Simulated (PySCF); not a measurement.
**GeSe (Germanium monoselenide) at MP2/STO-6G**

What is the energy change on altering one bond length of GeSe (Germanium monoselenide) at MP2/STO-6G? 

Program for the calculation: PySCF 2.14.0.

19 further runs of the same task are left out: 11 that didn't finish, 8 set aside as unsound or not needed.

**1. The molecule**

The species is GeSe (2 atoms), meant as a singlet with charge 0. SMILES: `[Ge-]#[Se+]`. Geometry: the measured bond length.

Bond lengths: Ge1–Se2 2.135 Å.

**2. A single-point energy at MP2/STO-6G**

Contents of job.py:

```python
# Germanium monoselenide
from pyscf import gto, scf, mp

mol = gto.M(
    atom='Ge 0.000000 0.000000 0.000000; Se 0.000000 0.000000 2.134629',
    basis='sto-6g',
    verbose=4,
    charge=0,
    max_memory=1860,
)

myscf = scf.RHF(mol)
myscf.conv_tol = 1e-10
myscf.kernel()
if not myscf.converged:
    myscf = myscf.newton().run(myscf.mo_coeff, myscf.mo_occ)

pt = mp.MP2(myscf, frozen=18).run()
e_tot = pt.e_tot
print('E(%s) = %.9f' % ('MP2', e_tot))
```

The run is started by

```bash
$ OMP_NUM_THREADS=1 python job.py
```

Output:

```text
PySCF version 2.14.0

[INPUT] num. atoms = 2
[INPUT] num. electrons = 66
[INPUT] charge = 0
[INPUT] spin (= nelec alpha-beta = 2S) = 0
[INPUT] symmetry False subgroup None
[INPUT] Mole.unit = angstrom
[INPUT] Symbol           X                Y                Z      unit          X                Y                Z       unit  Magmom
[INPUT]  1 Ge     0.000000000000   0.000000000000   0.000000000000 AA    0.000000000000   0.000000000000   0.000000000000 Bohr   0.0
[INPUT]  2 Se     0.000000000000   0.000000000000   2.134629000000 AA    0.000000000000   0.000000000000   4.033864187554 Bohr   0.0

nuclear repulsion = 269.716566898023
number of shells = 16
number of NR pGTOs = 216
number of NR cGTOs = 36
basis = sto-6g
ecp = {}

******** <class 'pyscf.scf.hf.RHF'> ********
method = RHF
initial guess = minao
damping factor = 0
level_shift factor = 0
DIIS = <class 'pyscf.scf.diis.CDIIS'>
diis_start_cycle = 1
diis_space = 8
diis_damp = 0
SCF conv_tol = 1e-10
SCF conv_tol_grad = None
SCF max_cycles = 50
direct_scf = True
direct_scf_tol = 1e-13
Set gradient conv threshold to 1e-05
Initial guess from minao.
init E= -4446.84527979612
  HOMO = -0.608943798955785  LUMO = -0.33793003346134  gap/eV = 7.37466
cycle= 1 E= -4451.86370885629  delta_E= -5.02  |g|= 0.437  |ddm|= 2.03
  HOMO = -0.179964340792155  LUMO = 0.12708459630816  gap/eV = 8.35523
cycle= 2 E= -4451.88190801809  delta_E= -0.0182  |g|= 0.418  |ddm|= 1.63
  HOMO = -0.240754570897562  LUMO = 0.163550629287278  gap/eV = 11.00170
cycle= 3 E= -4451.96308830138  delta_E= -0.0812  |g|= 0.0377  |ddm|= 0.797
  HOMO = -0.248036541405904  LUMO = 0.16416050220294  gap/eV = 11.21645
cycle= 4 E= -4451.96399009478  delta_E= -0.000902  |g|= 0.00806  |ddm|= 0.0978
  HOMO = -0.248874554269958  LUMO = 0.163103710674679  gap/eV = 11.21050
cycle= 5 E= -4451.96404598446  delta_E= -5.59e-05  |g|= 0.00137  |ddm|= 0.0308
  HOMO = -0.248880844971576  LUMO = 0.163185163010585  gap/eV = 11.21289
cycle= 6 E= -4451.96404808066  delta_E= -2.1e-06  |g|= 0.000426  |ddm|= 0.00556
  HOMO = -0.248832475034174  LUMO = 0.163149431471005  gap/eV = 11.21060
cycle= 7 E= -4451.96404826598  delta_E= -1.85e-07  |g|= 6.63e-05  |ddm|= 0.00189
  HOMO = -0.248844260139274  LUMO = 0.163155134517331  gap/eV = 11.21107
cycle= 8 E= -4451.96404827056  delta_E= -4.58e-09  |g|= 3.54e-06  |ddm|= 0.000322
  HOMO = -0.24884270273183  LUMO = 0.163153657197101  gap/eV = 11.21099
cycle= 9 E= -4451.96404827058  delta_E= -2.09e-11  |g|= 1.31e-06  |ddm|= 1.53e-05
  HOMO = -0.248843180494599  LUMO = 0.163154048622268  gap/eV = 11.21102
Extra cycle  E= -4451.96404827058  delta_E= -9.09e-13  |g|= 6.32e-07  |ddm|= 3.86e-06
converged SCF energy = -4451.96404827058

******** <class 'pyscf.mp.mp2.RMP2'> ********
nocc = 15, nmo = 18
frozen orbitals 18
E(RMP2) = -4452.03929244747  E_corr = -0.0752441768898266
E(SCS-RMP2) = -4452.03848685141  E_corr = -0.0744385808241982
E_corr(same-spin) = -0.0182935747426082
E_corr(oppo-spin) = -0.0569506021472184
E(MP2) = -4452.039292447
```

It took 2.2 s on 1 thread of Arm Neoverse V1, shared host; peak memory 0.12 GiB.

**3. The distorted shape, same level**

Contents of calc.py:

```python
from pyscf import gto, mp

molecule = gto.M(
    atom='''
Ge     0.000000     0.000000    -3.227031
Se     0.000000     0.000000     4.033864
''',
    max_memory=1860,
    verbose=4,
    unit='bohr',
    basis='sto-6g',
)

mf = molecule.RHF()
mf.conv_tol = 1e-10
mf.kernel()
if not mf.converged:
    mf = mf.newton().run(mf.mo_coeff, mf.mo_occ)

pt = mp.MP2(mf, frozen=18).run()
e_tot = pt.e_tot
print('Final energy', e_tot)
```

The run is started by

```bash
$ OMP_NUM_THREADS=1 python calc.py
```

Output:

```text
PySCF version 2.14.0

[INPUT] num. atoms = 2
[INPUT] num. electrons = 66
[INPUT] charge = 0
[INPUT] spin (= nelec alpha-beta = 2S) = 0
[INPUT] symmetry False subgroup None
[INPUT] Mole.unit = bohr
[INPUT] Symbol           X                Y                Z      unit          X                Y                Z       unit  Magmom
[INPUT]  1 Ge     0.000000000000   0.000000000000  -1.707671264132 AA    0.000000000000   0.000000000000  -3.227031000000 Bohr   0.0
[INPUT]  2 Se     0.000000000000   0.000000000000   2.134628900751 AA    0.000000000000   0.000000000000   4.033864000000 Bohr   0.0

nuclear repulsion = 149.843786475359
number of shells = 16
number of NR pGTOs = 216
number of NR cGTOs = 36
basis = sto-6g
ecp = {}

******** <class 'pyscf.scf.hf.RHF'> ********
method = RHF
initial guess = minao
damping factor = 0
level_shift factor = 0
DIIS = <class 'pyscf.scf.diis.CDIIS'>
diis_start_cycle = 1
diis_space = 8
diis_damp = 0
SCF conv_tol = 1e-10
SCF conv_tol_grad = None
SCF max_cycles = 50
direct_scf = True
direct_scf_tol = 1e-13
Set gradient conv threshold to 1e-05
[... 1 set-up line as earlier in the session ...]
init E= -4446.14808868831
  HOMO = -0.574302193832304  LUMO = -0.324443621800937  gap/eV = 6.79900
cycle= 1 E= -4450.99911993234  delta_E= -4.85  |g|= 0.311  |ddm|= 1.89
  HOMO = -0.160602696134791  LUMO = 0.27256139965655  gap/eV = 11.78700
cycle= 2 E= -4447.00701657419  delta_E= 3.99  |g|= 0.52  |ddm|= 5.49
  HOMO = -0.151532880987256  LUMO = 0.122391400850483  gap/eV = 7.45386
cycle= 3 E= -4451.01873487846  delta_E= -4.01  |g|= 0.258  |ddm|= 5.51
  HOMO = -0.102108162757021  LUMO = 0.0781954573757058  gap/eV = 4.90631
cycle= 4 E= -4451.06510250182  delta_E= -0.0464  |g|= 0.328  |ddm|= 0.262
  HOMO = -0.0441631738424338  LUMO = 0.0490634950840836  gap/eV = 2.53683
cycle= 5 E= -4447.51617787437  delta_E= 3.55  |g|= 1.31  |ddm|= 5.25
  HOMO = -0.0400448186069832  LUMO = 0.0233876446782581  gap/eV = 1.72609
cycle= 6 E= -4448.55002134386  delta_E= -1.03  |g|= 1.84  |ddm|= 1.13
  HOMO = -0.0409413846888831  LUMO = 0.0240777501286537  gap/eV = 1.76926
cycle= 7 E= -4448.57598393538  delta_E= -0.026  |g|= 1.85  |ddm|= 0.0337
  HOMO = -0.0701232870163591  LUMO = 0.0596757929102087  gap/eV = 3.53201
cycle= 8 E= -4448.22830767731  delta_E= 0.348  |g|= 1.68  |ddm|= 0.646
  HOMO = -0.0497815351299189  LUMO = 0.0356042369633612  gap/eV = 2.32347
cycle= 9 E= -4448.73487164347  delta_E= -0.507  |g|=  1.7  |ddm|= 0.489
  HOMO = -0.0358891099911891  LUMO = 0.0208524483220262  gap/eV = 1.54402
cycle= 10 E= -4449.92418390976  delta_E= -1.19  |g|= 1.64  |ddm|= 1.33
  HOMO = -0.0466083200732406  LUMO = 0.0342674050814593  gap/eV = 2.20074
cycle= 11 E= -4449.70206872648  delta_E= 0.222  |g|= 1.48  |ddm|= 0.695
  HOMO = -0.0947813118458383  LUMO = 0.0910109944172081  gap/eV = 5.05567
cycle= 12 E= -4448.07240713942  delta_E= 1.63  |g|= 1.74  |ddm|= 1.69
  HOMO = -0.245576213449062  LUMO = 0.189157877670981  gap/eV = 11.82972
cycle= 13 E= -4451.13264842739  delta_E= -3.06  |g|= 0.411  |ddm|=  4.9
  HOMO = -0.070569565320365  LUMO = 0.0737116739723765  gap/eV = 3.92609
cycle= 14 E= -4448.57537871881  delta_E= 2.56  |g|= 1.79  |ddm|= 4.76
  HOMO = -0.0858374541593718  LUMO = 0.0598754462263563  gap/eV = 3.96505
cycle= 15 E= -4451.46380474929  delta_E= -2.89  |g|= 0.28  |ddm|= 4.07
  HOMO = -0.0792813704786085  LUMO = 0.0576425630676943  gap/eV = 3.72589
cycle= 16 E= -4451.50683319029  delta_E= -0.043  |g|= 0.147  |ddm|= 0.833
  HOMO = -0.0801098583953632  LUMO = 0.0579286507497818  gap/eV = 3.75622
cycle= 17 E= -4451.51621413943  delta_E= -0.00938  |g|= 0.0523  |ddm|= 0.153
  HOMO = -0.0802589116700668  LUMO = 0.0580848516448857  gap/eV = 3.76453
cycle= 18 E= -4451.51658184317  delta_E= -0.000368  |g|= 0.0461  |ddm|= 0.0179
  HOMO = -0.0803065426500303  LUMO = 0.0586480861110181  gap/eV = 3.78115
cycle= 19 E= -4451.51754115487  delta_E= -0.000959  |g|= 0.0317  |ddm|= 0.167
  HOMO = -0.0814004791617772  LUMO = 0.0590478723256408  gap/eV = 3.82179
cycle= 20 E= -4451.51748803424  delta_E= 5.31e-05  |g|= 0.0291  |ddm|= 0.134
  HOMO = -0.0806885411357039  LUMO = 0.05896016938754  gap/eV = 3.80003
cycle= 21 E= -4451.51809866629  delta_E= -0.000611  |g|= 0.00275  |ddm|= 0.119
  HOMO = -0.0807757135547243  LUMO = 0.0590302465096186  gap/eV = 3.80431
cycle= 22 E= -4451.51810301373  delta_E= -4.35e-06  |g|= 0.000395  |ddm|= 0.00603
  HOMO = -0.080761939782295  LUMO = 0.0590382188083379  gap/eV = 3.80416
cycle= 23 E= -4451.51810312814  delta_E= -1.14e-07  |g|= 0.000151  |ddm|= 0.00471
  HOMO = -0.0807667887083922  LUMO = 0.0590305347803117  gap/eV = 3.80408
cycle= 24 E= -4451.51810316668  delta_E= -3.85e-08  |g|= 0.000147  |ddm|= 0.00296
  HOMO = -0.0807636284508308  LUMO = 0.0590321635909094  gap/eV = 3.80404
cycle= 25 E= -4451.51810319024  delta_E= -2.36e-08  |g|= 7.71e-06  |ddm|= 0.00106
  HOMO = -0.0807638558012389  LUMO = 0.059032050938959  gap/eV = 3.80404
cycle= 26 E= -4451.51810319035  delta_E= -1.08e-10  |g|= 5.76e-07  |ddm|= 7.01e-05
  HOMO = -0.0807638770282586  LUMO = 0.0590320203201162  gap/eV = 3.80404
cycle= 27 E= -4451.51810319034  delta_E= 4.55e-12  |g|= 1.42e-06  |ddm|= 1.13e-05
  HOMO = -0.0807635995166064  LUMO = 0.0590318606092126  gap/eV = 3.80403
Extra cycle  E= -4451.51810319032  delta_E= 2.09e-11  |g|= 7.02e-06  |ddm|= 1.59e-05
converged SCF energy = -4451.51810319032

******** <class 'pyscf.mp.mp2.RMP2'> ********
nocc = 15, nmo = 18
frozen orbitals 18
E(RMP2) = -4451.94650901253  E_corr = -0.42840582221213
E(SCS-RMP2) = -4451.93718978764  E_corr = -0.419086597317978
E_corr(same-spin) = -0.109615833849898
E_corr(oppo-spin) = -0.318789988362232
Final energy -4451.946509012532
```

It took 1.9 s on 1 thread of Arm Neoverse V1, shared host; peak memory 0.12 GiB.

**4. Summary of results**

Level: MP2/STO-6G, 18 core orbitals frozen.

| quantity | value |
| --- | --- |
| first shape: total energy | -4452.03929 Eh |
| first shape: dipole moment (Hartree–Fock density) | 2.73 D |
| first shape: HOMO energy (Hartree–Fock orbitals) | -6.77 eV |
| first shape: LUMO energy (Hartree–Fock orbitals) | 4.44 eV |
| first shape: HOMO–LUMO gap (Hartree–Fock orbitals) | 11.21 eV |
| first shape: correlation energy (18 core orbitals frozen) | -75.2 mEh |
| distorted shape: total energy | -4451.94651 Eh |
| distorted shape: dipole moment (Hartree–Fock density) | 7.66 D |
| distorted shape: HOMO energy (Hartree–Fock orbitals) | -2.20 eV |
| distorted shape: LUMO energy (Hartree–Fock orbitals) | 1.61 eV |
| distorted shape: HOMO–LUMO gap (Hartree–Fock orbitals) | 3.80 eV |
| distorted shape: correlation energy (18 core orbitals frozen) | -428.4 mEh |
| energy change with the Ge1–Se2 bond stretched from 2.135 to 3.842 Å | 2.525 eV |

In words: One bond (distorted shape) is far stretched, which a spin-restricted single reference describes badly; perturbation theory on it can break down and give far too much correlation. With the Ge1–Se2 bond stretched from 2.135 to 3.842 Å the energy rises by 2.52 eV (58 kcal/mol). The first shape isn't relaxed at this level, so the change isn't measured from a minimum. A restricted reference can't describe the breaking bond well at this length. The minimal basis adds a large error of its own.
